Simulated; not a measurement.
# C₂H₇NSi: geometry optimisation

The task: find the minimum of C₂H₇NSi nearest to the start.

The runs use an electronic-structure code; RKS r2SCAN0-D4/def2-SVP.

## Step 1: Starting geometry

SMILES `C[SiH]1CN1`, 11 atoms, charge 0, spin multiplicity 1.

Atoms are counted from 1 here; the program's logs count them from 0.

Bond lengths: C1–Si2 1.881 Å, C1–H5 1.110 Å, C1–H6 1.109 Å, C1–H7 1.110 Å, Si2–C3 1.861 Å, Si2–N4 1.758 Å, Si2–H8 1.498 Å, C3–N4 1.495 Å, C3–H9 1.111 Å, C3–H10 1.108 Å, N4–H11 1.026 Å. Angles: Si2–C1–H5 111.5°, Si2–C1–H6 110.3°, Si2–C1–H7 110.9°, H5–C1–H6 108.3°, H5–C1–H7 107.6°, H6–C1–H7 108.2°, C1–Si2–C3 118.8°, C1–Si2–N4 122.0°, C1–Si2–H8 113.7°, C3–Si2–N4 48.7°, C3–Si2–H8 123.3°, N4–Si2–H8 115.2°, Si2–C3–N4 62.1°, Si2–C3–H9 116.7°, Si2–C3–H10 124.2°, N4–C3–H9 118.1°, N4–C3–H10 115.0°, H9–C3–H10 112.0° and more.

Geometry (Å):

```xyz
11
C2H7NSi
C    -1.0423    1.3139    0.0234
Si    0.1593    0.0646   -0.7069
C     1.2692   -0.8895    0.4428
N     0.1521   -1.6261   -0.2245
H    -2.0098    1.3121   -0.5200
H    -1.2408    1.0795    1.0886
H    -0.6277    2.3420   -0.0337
H     0.4875    0.3145   -2.1466
H     1.1757   -0.6663    1.5268
H     2.2854   -1.2422    0.1781
H    -0.5431   -2.0595    0.3925
```

## Step 2: Relaxation

input.yaml reads:

```yaml
crystal:
  periodic: [false, false, false]
  atoms:
    - { symbol: C, position_ang: [-1.042336, 1.313889, 0.023405] }
    - { symbol: Si, position_ang: [0.159286, 0.064581, -0.706872] }
    - { symbol: C, position_ang: [1.269229, -0.88946, 0.442755] }
    - { symbol: "N", position_ang: [0.152073, -1.626093, -0.224473] }
    - { symbol: H, position_ang: [-2.00977, 1.312091, -0.519994] }
    - { symbol: H, position_ang: [-1.240823, 1.079513, 1.088593] }
    - { symbol: H, position_ang: [-0.627736, 2.342033, -0.033669] }
    - { symbol: H, position_ang: [0.487537, 0.31446, -2.146641] }
    - { symbol: H, position_ang: [1.175652, -0.666274, 1.526842] }
    - { symbol: H, position_ang: [2.285428, -1.242195, 0.178078] }
    - { symbol: H, position_ang: [-0.54314, -2.059544, 0.392475] }
basis:
  gaussian: { orbitals: def2-SVP }
hamiltonian:
  xc: { name: r2SCAN0 }
  dispersion: d4
output:
  forces: true
relax:
  f_tol: 0.003
  max_steps: 120
```

Run with:

```sh
> dft run input.yaml --threads 1 --pin off --max-ram 2560MiB --backend cpu --events-out ev --progress --plain --runs-dir out
```

The log of the run:

```text
Warning: RAYON_NUM_THREADS=1 ignored (pool sized by the plan → 1); use --threads N
The last accepted step is kept in <dir> (removed where the run ends without a failure and the disk answers)
Engine: dft, aarch64-unknown-linux-gnu
Functional definition: r2SCAN0
  parameter a = 0.25
  parameter k0 = 0.174
  parameter k1 = 0.065
  parameter a1 = 4.9479
  exchange = (1 - a)*r2scan_x(k0 = k0, k1 = k1, a1 = a1) + a*exact_x
  correlation = r2scan_c
1043 factors; integrals over basis functions are off by at most 4.4e-4 eV
mean field evaluation 1: about -11538.5109 eV, gradient 5.7e1 eV
mean field evaluation 2: about -11532.8397 eV, gradient 7.3e1 eV
mean field evaluation 4: about -11546.2682 eV, gradient 3.0e0 eV
mean field evaluation 8: about -11546.3050 eV, gradient 2.1e-1 eV
mean field evaluation 16: about -11546.3052 eV, gradient 8.2e-5 eV
mean field -11546.30515955 eV, -424.3188882466 hartree, gradient 8.2e-5 eV, S^2 0.000000; 0 other end points of the search recorded, 0 dependent functions left out
the calculation of the forces begins
reference -11546.30516751 eV, -424.3188885391 hartree; 20, 20 occupied and 75, 75 virtual orbitals, 1043 factors
relax step   1: F+E_penalty+E_count = -11546.36210140 eV  Δ(F+E_penalty+E_count) = +0.000e0 eV  max|allowed force component| = 4.959e-1 eV/Å  Δτ_max = 0.0000 Å  (25 SCF iters, accepted)
these checks for a lower state are left out or cut short: starts, cluster_reference, orbital_swaps, neighbouring_geometries, increment
1043 factors; integrals over basis functions are off by at most 4.1e-4 eV
mean field -11546.34120683 eV, -424.3202129599 hartree, gradient 7.6e-5 eV, S^2 0.000000; 0 other end points of the search recorded, 0 dependent functions left out
the calculation of the forces begins
reference -11546.34121473 eV, -424.3202132502 hartree; 20, 20 occupied and 75, 75 virtual orbitals, 1043 factors
relax step   2: F+E_penalty+E_count = -11546.39825531 eV  Δ(F+E_penalty+E_count) = -3.615e-2 eV  max|allowed force component| = 3.656e-1 eV/Å  Δτ_max = 0.0271 Å  (26 SCF iters, accepted)
these checks for a lower state are left out or cut short: starts, cluster_reference, orbital_swaps, neighbouring_geometries, increment
1043 factors; integrals over basis functions are off by at most 4.1e-4 eV
mean field -11546.34773915 eV, -424.3204530181 hartree, gradient 7.6e-5 eV, S^2 0.000000; 0 other end points of the search recorded, 0 dependent functions left out
the calculation of the forces begins
reference -11546.34774702 eV, -424.3204533075 hartree; 20, 20 occupied and 75, 75 virtual orbitals, 1043 factors
relax step   3: F+E_penalty+E_count = -11546.40490939 eV  Δ(F+E_penalty+E_count) = -6.654e-3 eV  max|allowed force component| = 9.525e-2 eV/Å  Δτ_max = 0.0157 Å  (26 SCF iters, accepted)
these checks for a lower state are left out or cut short: starts, cluster_reference, orbital_swaps, neighbouring_geometries, increment
1043 factors; integrals over basis functions are off by at most 4.1e-4 eV
mean field evaluation 32: about -11546.3484 eV, gradient 1.0e-5 eV
mean field -11546.34835498 eV, -424.3204756496 hartree, gradient 1.0e-5 eV, S^2 0.000000; 0 other end points of the search recorded, 0 dependent functions left out
the calculation of the forces begins
reference -11546.34836286 eV, -424.3204759392 hartree; 20, 20 occupied and 75, 75 virtual orbitals, 1043 factors
relax step   4: F+E_penalty+E_count = -11546.40551843 eV  Δ(F+E_penalty+E_count) = -6.090e-4 eV  max|allowed force component| = 5.483e-2 eV/Å  Δτ_max = 0.0069 Å  (23 SCF iters, accepted)
these checks for a lower state are left out or cut short: starts, cluster_reference, orbital_swaps, neighbouring_geometries, increment
1043 factors; integrals over basis functions are off by at most 4.1e-4 eV
mean field -11546.34986440 eV, -424.3205311197 hartree, gradient 7.7e-5 eV, S^2 0.000000; 0 other end points of the search recorded, 0 dependent functions left out
the calculation of the forces begins
reference -11546.34987232 eV, -424.3205314106 hartree; 20, 20 occupied and 75, 75 virtual orbitals, 1043 factors
relax step   5: F+E_penalty+E_count = -11546.40700782 eV  Δ(F+E_penalty+E_count) = -1.489e-3 eV  max|allowed force component| = 1.161e-1 eV/Å  Δτ_max = 0.0452 Å  (24 SCF iters, accepted)
these checks for a lower state are left out or cut short: starts, cluster_reference, orbital_swaps, neighbouring_geometries, increment
1043 factors; integrals over basis functions are off by at most 4.1e-4 eV
mean field -11546.35034202 eV, -424.3205486719 hartree, gradient 6.9e-5 eV, S^2 0.000000; 0 other end points of the search recorded, 0 dependent functions left out
the calculation of the forces begins
reference -11546.35034995 eV, -424.3205489633 hartree; 20, 20 occupied and 75, 75 virtual orbitals, 1043 factors
relax step   6: F+E_penalty+E_count = -11546.40747697 eV  Δ(F+E_penalty+E_count) = -4.691e-4 eV  max|allowed force component| = 5.128e-2 eV/Å  Δτ_max = 0.0261 Å  (26 SCF iters, accepted)
these checks for a lower state are left out or cut short: starts, cluster_reference, orbital_swaps, neighbouring_geometries, increment
1043 factors; integrals over basis functions are off by at most 4.1e-4 eV
mean field -11546.35041794 eV, -424.3205514619 hartree, gradient 1.2e-5 eV, S^2 0.000000; 0 other end points of the search recorded, 0 dependent functions left out
the calculation of the forces begins
reference -11546.35042587 eV, -424.3205517533 hartree; 20, 20 occupied and 75, 75 virtual orbitals, 1043 factors
relax step   7: F+E_penalty+E_count = -11546.40755742 eV  Δ(F+E_penalty+E_count) = -8.046e-5 eV  max|allowed force component| = 1.425e-2 eV/Å  Δτ_max = 0.0039 Å  (23 SCF iters, accepted)
these checks for a lower state are left out or cut short: starts, cluster_reference, orbital_swaps, neighbouring_geometries, increment
1043 factors; integrals over basis functions are off by at most 4.1e-4 eV
mean field -11546.35043503 eV, -424.3205520899 hartree, gradient 4.7e-5 eV, S^2 0.000000; 0 other end points of the search recorded, 0 dependent functions left out
the calculation of the forces begins
reference -11546.35044296 eV, -424.3205523812 hartree; 20, 20 occupied and 75, 75 virtual orbitals, 1043 factors
relax step   8: F+E_penalty+E_count = -11546.40757367 eV  Δ(F+E_penalty+E_count) = -1.625e-5 eV  max|allowed force component| = 7.066e-3 eV/Å  Δτ_max = 0.0016 Å  (19 SCF iters, accepted)
these checks for a lower state are left out or cut short: starts, cluster_reference, orbital_swaps, neighbouring_geometries, increment
1043 factors; integrals over basis functions are off by at most 4.1e-4 eV
mean field -11546.35043755 eV, -424.3205521826 hartree, gradient 7.1e-5 eV, S^2 0.000000; 0 other end points of the search recorded, 0 dependent functions left out
the calculation of the forces begins
reference -11546.35044548 eV, -424.3205524740 hartree; 20, 20 occupied and 75, 75 virtual orbitals, 1043 factors
relax step   9: F+E_penalty+E_count = -11546.40757758 eV  Δ(F+E_penalty+E_count) = -3.907e-6 eV  max|allowed force component| = 2.201e-3 eV/Å  Δτ_max = 0.0032 Å  (19 SCF iters, accepted)
1043 factors; integrals over basis functions are off by at most 4.1e-4 eV
mean field evaluation 64: about -11546.3344 eV, gradient 5.1e-1 eV
mean field -11546.35043755 eV, -424.3205521826 hartree, gradient 7.1e-5 eV, S^2 0.000000; 1 other end points of the search recorded, 0 dependent functions left out
the calculation of the forces begins
reference -11546.35044548 eV, -424.3205524740 hartree; 20, 20 occupied and 75, 75 virtual orbitals, 1043 factors
Total energy: -11546.40758550 eV, -424.3226523311 hartree
Atom 0 at    -1.032185     1.308212     0.021527 Å, force    -0.001303    -0.001305     0.001046 eV/Å
Atom 1 at     0.152624     0.062485    -0.693097 Å, force     0.001196     0.000983     0.000940 eV/Å
Atom 2 at     1.259886    -0.875104     0.438572 Å, force    -0.000032     0.002201    -0.000606 eV/Å
Atom 3 at     0.137557    -1.590677    -0.211346 Å, force     0.001357    -0.000971     0.001819 eV/Å
Atom 4 at    -1.991618     1.296838    -0.510336 Å, force     0.001044     0.000253     0.000230 eV/Å
Atom 5 at    -1.223678     1.092991     1.078977 Å, force     0.000246     0.000004    -0.000966 eV/Å
Atom 6 at    -0.625388     2.324403    -0.053596 Å, force    -0.000097     0.001138    -0.000338 eV/Å
Atom 7 at     0.481413     0.322280    -2.112559 Å, force    -0.000466    -0.000048    -0.000808 eV/Å
Atom 8 at     1.165859    -0.662085     1.511562 Å, force    -0.000213    -0.001137    -0.001480 eV/Å
Atom 9 at     2.257475    -1.243716     0.178515 Å, force    -0.001393    -0.000750     0.000570 eV/Å
Atom 10 at    -0.516546    -2.092625     0.372280 Å, force    -0.000339    -0.000367    -0.000409 eV/Å
Dipole moment:    -0.240389     0.268056     0.210181 e Å
```

Run time: 55 s. Hardware: 1 thread of Arm Neoverse V1, shared host; peak memory 0.2 GiB.

Step by step:

```csv
step,energy from step 1 (eV),largest force component (eV/Å)
1,0.0000,0.4959
2,-0.0362,0.3656
3,-0.0428,0.0952
4,-0.0434,0.0548
5,-0.0449,0.1161
6,-0.0454,0.0513
7,-0.0455,0.0142
8,-0.0455,0.0071
9,-0.0455,0.0022
```

Bonds that changed most:

```csv
bond,before (Å),after (Å),change (Å)
Si2–N4,1.758,1.722,-0.036
Si2–C3,1.861,1.840,-0.021
C1–Si2,1.881,1.862,-0.019
Si2–H8,1.498,1.480,-0.018
N4–H11,1.026,1.010,-0.015
C3–N4,1.495,1.481,-0.014
C3–H10,1.108,1.095,-0.013
C1–H7,1.110,1.097,-0.013
```

## Step 3: Summary of results

| quantity | value |
| --- | --- |
| energy gained | 0.0455 eV |
| root mean square move | 0.028 Å |
| dipole moment | 2.00 D |

In words: Bond lengths: C1–Si2 1.862 Å, C1–H5 1.097 Å, C1–H6 1.096 Å, C1–H7 1.097 Å, Si2–C3 1.840 Å, Si2–N4 1.722 Å, Si2–H8 1.480 Å, C3–N4 1.481 Å, C3–H9 1.098 Å, C3–H10 1.095 Å, N4–H11 1.010 Å. Angles: Si2–C1–H5 111.3°, Si2–C1–H6 110.5°, Si2–C1–H7 110.9°, H5–C1–H6 108.2°, H5–C1–H7 107.5°, H6–C1–H7 108.2°, C1–Si2–C3 119.2°, C1–Si2–N4 122.0°, C1–Si2–H8 113.1°, C3–Si2–N4 49.0°, C3–Si2–H8 123.1°, N4–Si2–H8 116.0°, Si2–C3–N4 61.3°, Si2–C3–H9 116.8°, Si2–C3–H10 125.0°, N4–C3–H9 117.2°, N4–C3–H10 115.1°, H9–C3–H10 112.1° and more. No frequencies were computed here.
